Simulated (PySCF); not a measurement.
# PBE/def2-TZVPP (core potential) run of AgCl (silver chloride)

What is the vertical ionisation energy of AgCl (silver chloride) at PBE/def2-TZVPP (core potential)? 

The calculation is run with PySCF 2.14.0.

1 further run of the same task is left out (set aside as unsound or not needed).

## Step 1: The structure to begin with

The species is AgCl (2 atoms), meant as a singlet with charge 0. SMILES: `[Cl][Ag]`. The coordinates come from a PBE0-D4/def2-TZVP relaxation.

Bond lengths: Cl1–Ag2 2.286 Å.

## Step 2: The energy at PBE/def2-TZVPP (core potential)

Contents of start.xyz:

```xyz
2
AgCl
Cl     0.987600    -0.377500     0.491000
Ag    -0.958100     0.317400    -0.487000
```

Contents of calc.py:

```python
from pyscf import gto, dft

mol = gto.M(
    atom='start.xyz',
    verbose=4,
    ecp={'Ag': 'def2-svp'},
    basis='def2-tzvpp',
    max_memory=1860,
    spin=0,
)

myscf = dft.RKS(mol)
myscf.xc = 'pbe'
myscf.grids.level = 5
myscf.conv_tol = 1e-10
myscf.kernel()
if not myscf.converged:
    myscf = myscf.newton().run(myscf.mo_coeff, myscf.mo_occ)

etot = myscf.e_tot
print('E(%s) = %.9f' % ('PBE', etot))
```

The run is started by

```console
OMP_NUM_THREADS=1 python calc.py
```

Output:

```text
PySCF version 2.14.0

[INPUT] num. atoms = 2
[INPUT] num. electrons = 36
[INPUT] charge = 0
[INPUT] spin (= nelec alpha-beta = 2S) = 0
[INPUT] symmetry False subgroup None
[INPUT] Mole.unit = angstrom
[INPUT] Symbol           X                Y                Z      unit          X                Y                Z       unit  Magmom
[INPUT]  1 Cl     0.987600000000  -0.377500000000   0.491000000000 AA    1.866293520620  -0.713371612023   0.927855527161 Bohr   0.0
[INPUT]  2 Ag    -0.958100000000   0.317400000000  -0.487000000000 AA   -1.810546599946   0.599799071937  -0.920296622663 Bohr   0.0

nuclear repulsion = 74.774855629279
number of shells = 30
number of NR pGTOs = 144
number of NR cGTOs = 98
basis = def2-tzvpp
ecp = {'Ag': 'def2-svp'}

[... 39 lines left out ...]
WARN: HOMO -0.367812615913256 == LUMO -0.367812497564125
[... 24 lines left out ...]
converged SCF energy = -607.058523456387
E(PBE) = -607.058523456
```

Wall time 23 s (1 thread of Arm Neoverse V1, shared host); peak memory 0.47 GiB.

## Step 3: The doublet cation, same level

Contents of job.py:

```python
from pyscf import gto, dft

system = gto.M(
    atom='''
Cl   0.987600  -0.377500   0.491000
Ag  -0.958100   0.317400  -0.487000
''',
    ecp={'Ag': 'def2-svp'},
    verbose=4,
    charge=1,
    max_memory=1860,
    spin=1,
    basis='def2-tzvpp',
)

myscf = dft.UKS(system, xc='pbe')
myscf.conv_tol = 1e-10
myscf.grids.level = 5
myscf.kernel()
if not myscf.converged:
    myscf = myscf.newton().run(myscf.mo_coeff, myscf.mo_occ)

energy = myscf.e_tot
print(f'total energy: {energy:.8f} hartree')
```

The run is started by

```console
OMP_NUM_THREADS=1 python job.py
```

Output:

```text
PySCF version 2.14.0

[INPUT] num. atoms = 2
[INPUT] num. electrons = 35
[INPUT] charge = 1
[INPUT] spin (= nelec alpha-beta = 2S) = 1
[INPUT] symmetry False subgroup None
[INPUT] Mole.unit = angstrom
[INPUT] Symbol           X                Y                Z      unit          X                Y                Z       unit  Magmom
[INPUT]  1 Cl     0.987600000000  -0.377500000000   0.491000000000 AA    1.866293520620  -0.713371612023   0.927855527161 Bohr   0.0
[INPUT]  2 Ag    -0.958100000000   0.317400000000  -0.487000000000 AA   -1.810546599946   0.599799071937  -0.920296622663 Bohr   0.0

nuclear repulsion = 74.774855629279
number of shells = 30
number of NR pGTOs = 144
number of NR cGTOs = 98
basis = def2-tzvpp
ecp = {'Ag': 'def2-svp'}

[... 36 lines left out ...]
WARN: beta  nocc = 17  HOMO -0.668965293989434 >= LUMO -0.668965207412306
[... 1 line left out ...]
WARN: HOMO -0.668965207412308 >= LUMO -0.668965207412306
[... 12 lines left out ...]
WARN: beta  nocc = 17  HOMO -0.467895285737831 >= LUMO -0.467761433754957
[... 1 line left out ...]
WARN: HOMO -0.467895285737831 >= LUMO -0.467761433754957
[... 58 lines left out ...]
converged SCF energy = -606.689457679784  <S^2> = 0.75294033  2S+1 = 2.0029382
total energy: -606.68945768 hartree
```

It took 25 s on 1 thread of Arm Neoverse V1, shared host; peak memory 0.47 GiB.

## Step 4: What came out

At PBE/def2-TZVPP (core potential):

| quantity | value |
| --- | --- |
| singlet AgCl: total energy | -607.05852 Eh |
| singlet AgCl: dipole moment | 4.86 D |
| singlet AgCl: HOMO energy | -6.35 eV |
| singlet AgCl: LUMO energy | -4.06 eV |
| singlet AgCl: HOMO–LUMO gap | 2.29 eV |
| doublet cation: total energy | -606.68946 Eh |
| doublet cation: HOMO energy (highest over α and β) | -13.99 eV |
| doublet cation: LUMO energy (lowest over α and β) | -13.78 eV |
| doublet cation: ⟨S²⟩ | 0.753 |
| vertical ionisation energy (to the doublet cation) | 10.043 eV |

In words: The vertical ionisation energy comes to 10.04 eV (232 kcal/mol). The negative HOMO energy of the first species, 6.35 eV, lies 3.69 eV below that difference.
